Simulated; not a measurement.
# H7NOSi (built from SMILES N[SiH2]O.[H][H]): a barrier at many levels of theory

Aim: the barrier and energy of one elementary step (Si1–H7 formed, N2–H6 formed, Si1–N2 broken, H6–H7 broken) from LDA up to coupled cluster, on fixed structures, to see where each rung fails.

Program: an electronic-structure code, Gaussian basis. Level of theory: single points in def2-TZVPP on PBE0-D4/def2-TZVP structures. These are calculated values, not measurements.

Levels: SPW92, PBE-D4, BLYP-D4, r2SCAN-D4, B97M-V, PBE0-D4, B3LYP-D4, r2SCAN0-D4, BHLYP-D4, CAM-B3LYP-D4, wB97X-V, wB97M-V, B2PLYP, PBE-QIDH, RPA on PBE, Hartree-Fock, MP2, CCSD, CCSD(T). The reference is CCSD(T) at the basis limit, from triple and quadruple zeta. Zero-point energies come from PBE0-D4 vibrations.

Cores are frozen in the correlated methods. B3LYP uses VWN-RPA correlation. B2PLYP carries no dispersion term here.

23 further runs of the same task are left out: 23 set aside as unsound or not needed.

## Step 1: Start, saddle and end, as given

Charge 0, multiplicity 1. The folders r, ts and p hold the start, the saddle and the end; their coordinates stand in the first inputs.

| pair | r (Å) | ts (Å) | p (Å) |
| --- | --- | --- | --- |
| Si1–H7 | 4.028 | 1.923 | 1.488 |
| N2–H6 | 2.838 | 1.191 | 1.013 |
| Si1–N2 | 1.712 | 1.870 | 2.690 |
| H6–H7 | 0.749 | 1.177 | 2.928 |

## Step 2: wB97M-V/def2-TZVPP

r/in.yaml

```yaml
crystal:
  periodic: [false, false, false]
  atoms:
    - {symbol: Si, position_ang: [-0.736066, -0.832907, -0.347867]}
    - {symbol: N, position_ang: [0.933315, -0.787755, 0.028286]}
    - {symbol: H, position_ang: [-1.090198, -1.773669, -1.437542]}
    - {symbol: H, position_ang: [-1.391226, -1.221798, 0.929984]}
    - {symbol: O, position_ang: [-1.282759, 0.607251, -0.923970]}
    - {symbol: H, position_ang: [0.929099, 1.922961, 0.869315]}
    - {symbol: H, position_ang: [0.764653, 2.624800, 1.071790]}
    - {symbol: H, position_ang: [1.272420, -1.163100, 0.897538]}
    - {symbol: H, position_ang: [1.651683, -0.760119, -0.675955]}
    - {symbol: H, position_ang: [-1.051125, 1.384238, -0.411581]}
basis:
  gaussian: {orbitals: def2-TZVPP}
hamiltonian: {xc: {name: wB97M-V}}
```

ts/in.yaml

```yaml
crystal:
  periodic: [false, false, false]
  atoms:
    - {symbol: Si, position_ang: [-0.695214, -0.255508, -0.032164]}
    - {symbol: N, position_ang: [1.149574, -0.475681, 0.181996]}
    - {symbol: H, position_ang: [-1.006473, -1.546706, -0.725326]}
    - {symbol: H, position_ang: [-1.332952, -0.415988, 1.295648]}
    - {symbol: O, position_ang: [-1.177016, 0.761053, -1.234346]}
    - {symbol: H, position_ang: [0.932475, 0.583215, 0.682587]}
    - {symbol: H, position_ang: [0.027617, 1.329164, 0.783852]}
    - {symbol: H, position_ang: [1.478898, -1.277061, 0.710097]}
    - {symbol: H, position_ang: [1.677458, -0.383982, -0.678980]}
    - {symbol: H, position_ang: [-1.054569, 1.681397, -0.983365]}
basis:
  gaussian: {orbitals: def2-TZVPP}
hamiltonian: {xc: {name: wB97M-V}}
```

p/in.yaml

```yaml
crystal:
  periodic: [false, false, false]
  atoms:
    - {symbol: Si, position_ang: [-0.778298, 0.308351, -0.400775]}
    - {symbol: N, position_ang: [1.484245, -0.719709, 0.628907]}
    - {symbol: H, position_ang: [-0.436315, -0.843937, -1.261195]}
    - {symbol: H, position_ang: [-1.103206, -0.064669, 1.002207]}
    - {symbol: O, position_ang: [-2.177138, 0.865804, -1.115699]}
    - {symbol: H, position_ang: [1.798441, -0.193263, 1.434872]}
    - {symbol: H, position_ang: [0.222763, 1.407961, -0.443227]}
    - {symbol: H, position_ang: [1.347870, -1.678942, 0.923625]}
    - {symbol: H, position_ang: [2.233081, -0.712258, -0.052853]}
    - {symbol: H, position_ang: [-2.591644, 1.630562, -0.715863]}
basis:
  gaussian: {orbitals: def2-TZVPP}
hamiltonian: {xc: {name: wB97M-V}}
```

No record of the launch command was kept for these runs.

Further steps of the session: CCSD(T)/def2-TZVPP; MP2/def2-QZVPP; Vibrations of the start structure; Vibrations of the end structure.

What does the calculation give? Wanted: barrier, CCSD(T)/CBS; reverse barrier, CCSD(T)/CBS; step energy, CCSD(T)/CBS; barrier with zero-point energy; step energy with zero-point energy; imaginary mode at the saddle; largest T1 diagnostic.

As calculated:

| quantity | value |
| --- | --- |
| barrier, CCSD(T)/CBS | 2.174 eV |
| reverse barrier, CCSD(T)/CBS | 1.807 eV |
| step energy, CCSD(T)/CBS | +0.368 eV |
| barrier with zero-point energy | 2.257 eV |
| step energy with zero-point energy | +0.545 eV |
| imaginary mode at the saddle | 1290i cm⁻¹ |
| largest T1 diagnostic | 0.011 |

What this shows: Among the functionals B2PLYP lands nearest to CCSD(T)/CBS (-0.012 eV) and SPW92 farthest (-0.763 eV). Mean unsigned error by rung: LDA 0.763, GGA 0.299, meta-GGA 0.249, hybrid 0.155, range-separated hybrid 0.082, double hybrid 0.069 eV. PBE-D4 gives a barrier 0.419 eV too low, outside chemical accuracy (1 kcal/mol, 0.043 eV). Every functional without exact exchange puts the barrier too low, the usual mark of self-interaction error, which favours the spread-out density of a saddle. The barrier rises with the share of exact exchange, from BLYP-D4 through B3LYP-D4 to BHLYP-D4 (-0.179, -0.091, +0.073 eV). Hartree-Fock, with no correlation, is off by +0.513 eV. Zero-point motion raises the barrier by 0.083 eV.

Timing: 135 of the runs behind this (inputs of 2 to 10 atoms) took 0.1 s to 1.7 min of wall time each (median 2 s), on 2 threads (processor not recorded). Of these: PBE-D4/def2-TZVPP (7 runs, 2 to 10 atoms), 0.1 to 1.8 s each; PBE0-D4/def2-TZVPP (7 runs, 2 to 10 atoms), 0.15 to 2.4 s each; r2SCAN-D4/def2-TZVPP (7 runs, 2 to 10 atoms), 0.3 to 3.3 s each; PBE0-D4/def2-TZVP relaxation (4 runs, 2 to 8 atoms), 0.15 to 24 s each; CCSD(T)/def2-TZVPP (7 runs, 2 to 10 atoms), 0.1 to 34 s each; PBE0-D4/def2-TZVP vibrational analysis (7 runs, 2 to 10 atoms), 0.2 s to 1.7 min each. Each time covers all that its run computed. The program was a development build.
